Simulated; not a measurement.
# CHBrCl2: rigid scan of one bond length

How does the energy of CHBrCl2 change as one bond is stretched? The task is a rigid scan of one bond length, for CHBrCl2.

Program: an electronic-structure code, driven from Python. Level of theory: B3LYP+D4/def2-SVP. These are calculated values, not measurements.

### Step 1. The structure

Bond lengths: Cl1–C2 1.757 Å, C2–Cl3 1.745 Å, C2–Br4 1.883 Å, C2–H5 1.095 Å. Angles: Cl1–C2–Cl3 109.6°, Cl1–C2–Br4 113.1°, Cl1–C2–H5 110.7°, Cl3–C2–Br4 108.4°, Cl3–C2–H5 109.2°, Br4–C2–H5 105.8°.

No structure file is read: the coordinates are typed or built in the script.

### Step 2. The script

The input, scan_chbrcl2.py:

```python
'''Potential curve of CHBrCl2 along one bond.'''

import dft as az
import numpy as np

geometry = (
    az.Crystal.molecule()
    .atom('Cl', [-0.5244, 0.1127, 1.6562])
    .atom('C', [0.0803, 0.0929, 0.0063])
    .atom('Cl', [1.174, -1.2512, -0.1993])
    .atom('Br', [-1.2878, -0.0529, -1.2799])
    .atom('H', [0.6079, 1.0248, -0.2246])
)

symbols = [site.symbol for site in geometry.cartesian_sites]
start = np.array([site.position_ang for site in geometry.cartesian_sites])
axis = (start[2] - start[1]) / np.linalg.norm(start[2] - start[1])
moving = [2]
lengths, energies = [1.48, 1.61, 1.75, 1.92, 2.18, 2.62, 3.14, 3.84], []
for length in lengths:
    xyz = start.copy()
    xyz[moving] += (length - np.linalg.norm(start[2] - start[1])) * axis
    point = az.Crystal.molecule()
    for symbol, place in zip(symbols, xyz):
        point = point.atom(symbol, place.tolist())
    calculation = (
        point.calculation()
        .basis(gaussian='def2-SVP')
        .functional('b3lyp', dispersion='d4')
    )
    data = calculation.run(threads=1, pin='off').report
    energies.append(data['free_energy_ev'])
    print(f'r = {length:6.3f} A  E = {energies[-1]:.5f} eV  <S^2> = {abs(data["mean_field"]["state"]["spin_squared"]):.3f}')

print('energy above the lowest point (eV):', [round(e - min(energies), 3) for e in energies])
```

### Step 3. The calls as engine input

The engine receives this input (first run):

```yaml
crystal:
  periodic: [false, false, false]
  atoms:
    - { symbol: Cl, position_ang: [-0.5244, 0.1127, 1.6562] }
    - { symbol: C, position_ang: [0.0803, 0.0929, 0.0063] }
    - { symbol: Cl, position_ang: [1.0079033225070393, -1.0470758853266084, -0.16807619375280908] }
    - { symbol: Br, position_ang: [-1.2878, -0.0529, -1.2799] }
    - { symbol: H, position_ang: [0.6079, 1.0248, -0.2246] }
basis:
  gaussian:
    orbitals: def2-SVP
hamiltonian:
  xc: b3lyp
  dispersion: d4
```

### Step 4. The run

Started as:

```bash
$ python scan_chbrcl2.py
```

What it wrote:

```text
r =  1.480 A  E = -96127.18987 eV  <S^2> = 0.000
r =  1.610 A  E = -96128.42947 eV  <S^2> = 0.000
r =  1.750 A  E = -96128.86904 eV  <S^2> = 0.000
r =  1.920 A  E = -96128.79021 eV  <S^2> = 0.000
r =  2.180 A  E = -96128.19228 eV  <S^2> = 0.000
r =  2.620 A  E = -96127.00515 eV  <S^2> = 0.000
r =  3.140 A  E = -96125.91693 eV  <S^2> = 0.000
r =  3.840 A  E = -96125.07061 eV  <S^2> = 0.000
energy above the lowest point (eV): [1.679, 0.44, 0.0, 0.079, 0.677, 1.864, 2.952, 3.798]
```

It took 26 s on 1 thread of Arm Neoverse V1, shared host; peak memory 0.25 GiB.

### Step 5. Inputs of later runs

The engine's inputs for some of the other runs:

Run 2, against run 1:

```diff
@@ -6 +6 @@
-    - { symbol: Cl, position_ang: [1.0079033225070393, -1.0470758853266084, -0.16807619375280908] }
+    - { symbol: Cl, position_ang: [1.0893819927272523, -1.1472089022809728, -0.18339302158244772] }
```

Run 5, against run 1:

```diff
@@ -6 +6 @@
-    - { symbol: Cl, position_ang: [1.0079033225070393, -1.0470758853266084, -0.16807619375280908] }
+    - { symbol: Cl, position_ang: [1.4466346236928012, -1.5862536689270315, -0.25055142052778634] }
```

Run 8, against run 1:

```diff
@@ -6 +6 @@
-    - { symbol: Cl, position_ang: [1.0079033225070393, -1.0470758853266084, -0.16807619375280908] }
+    - { symbol: Cl, position_ang: [2.4870545665047503, -2.864875270036605, -0.4461355297370181] }
```

### Step 6. Run by run

The 8 runs, in the order started:

| run | distance (Å) | energy from run 3 (eV) | SCF cycles | CPU time (s) |
| --- | --- | --- | --- | --- |
| 1 | 1.48 | 1.6792 | 16 | 3.3 |
| 2 | 1.61 | 0.4396 | 16 | 3.1 |
| 3 | 1.75 | 0.0000 | 16 | 3.1 |
| 4 | 1.92 | 0.0788 | 16 | 3 |
| 5 | 2.18 | 0.6768 | 17 | 2.7 |
| 6 | 2.62 | 1.8639 | 17 | 3.2 |
| 7 | 3.14 | 2.9521 | 20 | 2.9 |
| 8 | 3.84 | 3.7984 | 30 | 4.4 |

### Step 7. Results

| quantity | value |
| --- | --- |
| runs compared | 8 |
| range of energy | 3.798 eV |
| lowest point, distance (Å) | 1.75 |

In words: The lowest point, at 1.75, lies inside the range. The ends stand 1.68 and 3.8 eV above it. The rest of the molecule is held rigid at a force-field or estimated start geometry, and the basis set is modest; single-reference methods fail as a bond breaks. b3lyp holds the VWN-RPA fit, as in Gaussian; the form of ORCA and Turbomole is b3lyp5. The orbitals are restricted, so S² is zero by construction. Toward dissociation an unrestricted state can lie under the restricted one, by tenths of an eV for polar bonds under a functional and by 1 to 2 eV or more for others.
